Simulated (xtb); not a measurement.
**NiBr2 (SMILES [Br][Ni][Br]) at GFN1-xTB**

Aim: the energy change on altering one bond length of NiBr2 at GFN1-xTB, from 2 runs. 

The calculation is run with xtb 6.7.1.

### Step 1. Starting point

NiBr2 has 3 atoms, charge 0, and is taken as a triplet. SMILES: `[Br][Ni][Br]`. Geometry: a GFN2-xTB relaxation, a rough one for these elements and not checked as a minimum.

Bond lengths: Ni1–Br2 2.099 Å, Ni1–Br3 2.099 Å. Angles: Br2–Ni1–Br3 179.2°.

### Step 2. Energy and forces at GFN1-xTB

Input file struc.xyz:

```xyz
3
Br2Ni
Ni    -0.00875000    -0.00505000     0.00010000
Br    -0.01138000    -0.01691000     2.09857000
Br     0.02012000     0.02196000    -2.09866000
```

Command:

```bash
$ xtb struc.xyz --gfn 1 --uhf 2 --json --grad -P 1 > struc.out 2> xtb.err
```

Output:

```text
* xtb version 6.7.1
[...]
          :  # basis functions                  30          :
[...]
          :  # electrons                        24          :
[...]
          :  Hamiltonian                  GFN1-xTB          :
[...]
          :  net charge                          0          :
          :  unpaired electrons                  2          :
[...]
   *** convergence criteria satisfied after 16 iterations ***
[...]
         ::                     SUMMARY                     ::
         :::::::::::::::::::::::::::::::::::::::::::::::::::::
         :: total energy             -11.914427270340 Eh    ::
         :: gradient norm              0.001258749664 Eh/a0 ::
         :: HOMO-LUMO gap              7.051889733548 eV    ::
         ::.................................................::
         :: SCC energy               -11.931455670909 Eh    ::
         :: -> electrostatic           0.003815727830 Eh    ::
         :: repulsion energy           0.018099813486 Eh    ::
         :: dispersion energy         -0.001071412916 Eh    ::
         :: halogen bond corr.         0.000000000000 Eh    ::
         :: add. restraining           0.000000000000 Eh    ::
         :: total charge              -0.000000000000 e     ::
         :::::::::::::::::::::::::::::::::::::::::::::::::::::
[...]
        13        1.0008           -0.4218888             -11.4802 (HOMO)
        14                         -0.1627366              -4.4283 (LUMO)
[...]
     #   Z sym  total        # sym  WBO       # sym  WBO       # sym  WBO
 ---------------------------------------------------------------------------
     1  28 Ni   2.865 --     2 Br   1.433     3 Br   1.433
     2  35 Br   1.507 --     1 Ni   1.433
     3  35 Br   1.506 --     1 Ni   1.433
 ---------------------------------------------------------------------------
[...]
          | TOTAL ENERGY              -11.914427270340 Eh   |
          | GRADIENT NORM               0.001258749664 Eh/α |
          | HOMO-LUMO GAP               7.051889733548 eV   |
           -------------------------------------------------
[...]
```

Standard error:

```text
normal termination of xtb
```

It took 0.042 s on 1 thread of Intel Xeon Platinum 8259CL at 2.50GHz (Skylake/Cascade Lake), shared host.

### Step 3. The distorted shape at the same level

Input file mol.xyz:

```xyz
3

Ni    -0.023185    -0.018555     1.049481
Br    -0.025815    -0.030415     3.147951
Br     0.020120     0.021960    -2.098660
```

Command:

```bash
$ xtb --grad --gfn1 --uhf 2 --json -- mol.xyz > run.log
```

Output:

```text
* xtb version 6.7.1
[...]
[WARNING] Please study the warnings concerning your input carefully
-1- prog_main_parseArguments: The use of '--gfn1' is discouraged, please use '--gfn 1' next time
########################################################################
[...]
          :  # basis functions                  30          :
[...]
          :  # electrons                        24          :
[...]
          :  Hamiltonian                  GFN1-xTB          :
[...]
          :  net charge                          0          :
          :  unpaired electrons                  2          :
[...]
   *** convergence criteria satisfied after 40 iterations ***
[...]
         ::                     SUMMARY                     ::
         :::::::::::::::::::::::::::::::::::::::::::::::::::::
         :: total energy             -11.830484454159 Eh    ::
         :: gradient norm              0.054957568211 Eh/a0 ::
         :: HOMO-LUMO gap              5.663301736044 eV    ::
         ::.................................................::
         :: SCC energy               -11.838623827060 Eh    ::
         :: -> electrostatic           0.004787417151 Eh    ::
         :: repulsion energy           0.009072961984 Eh    ::
         :: dispersion energy         -0.000933589083 Eh    ::
         :: halogen bond corr.         0.000000000000 Eh    ::
         :: add. restraining           0.000000000000 Eh    ::
         :: total charge               0.000000000039 e     ::
         :::::::::::::::::::::::::::::::::::::::::::::::::::::
[...]
        13        1.1487           -0.4289260             -11.6717 (HOMO)
        14                         -0.2208035              -6.0084 (LUMO)
[...]
     #   Z sym  total        # sym  WBO       # sym  WBO       # sym  WBO
 ---------------------------------------------------------------------------
     1  28 Ni   2.329 --     2 Br   1.367     3 Br   0.962
     2  35 Br   1.451 --     1 Ni   1.367
     3  35 Br   1.046 --     1 Ni   0.962
 ---------------------------------------------------------------------------
[...]
          | TOTAL ENERGY              -11.830484454159 Eh   |
          | GRADIENT NORM               0.054957568211 Eh/α |
          | HOMO-LUMO GAP               5.663301736044 eV   |
           -------------------------------------------------
[...]
```

Standard error:

```text
normal termination of xtb
```

It took 0.042 s on 1 thread of Intel Xeon Platinum 8259CL at 2.50GHz (Skylake/Cascade Lake), shared host.

### Step 4. What came out

Level: GFN1-xTB.

| quantity | value |
| --- | --- |
| first shape: total energy | -11.91443 Eh |
| first shape: dipole moment | 0.04 D |
| first shape: HOMO energy (partly filled) | -11.48 eV |
| first shape: LUMO energy | -4.43 eV |
| first shape: dispersion energy | -2.81 kJ/mol |
| first shape: largest force on an atom | 0.049 eV/Å |
| distorted shape: total energy | -11.83048 Eh |
| distorted shape: dipole moment | 0.46 D |
| distorted shape: HOMO energy (partly filled) | -11.67 eV |
| distorted shape: LUMO energy | -6.01 eV |
| distorted shape: dispersion energy | -2.45 kJ/mol |
| distorted shape: largest force on an atom | 2.068 eV/Å |
| energy change with the Ni1–Br3 bond stretched from 2.099 to 3.149 Å | 2.284 eV |

What this shows: With the Ni1–Br3 bond stretched from 2.099 to 3.149 Å the energy rises by 2.28 eV (220 kJ/mol). Mulliken charges (distorted shape) run from -0.09 on Br3 to +0.15 on Ni1.
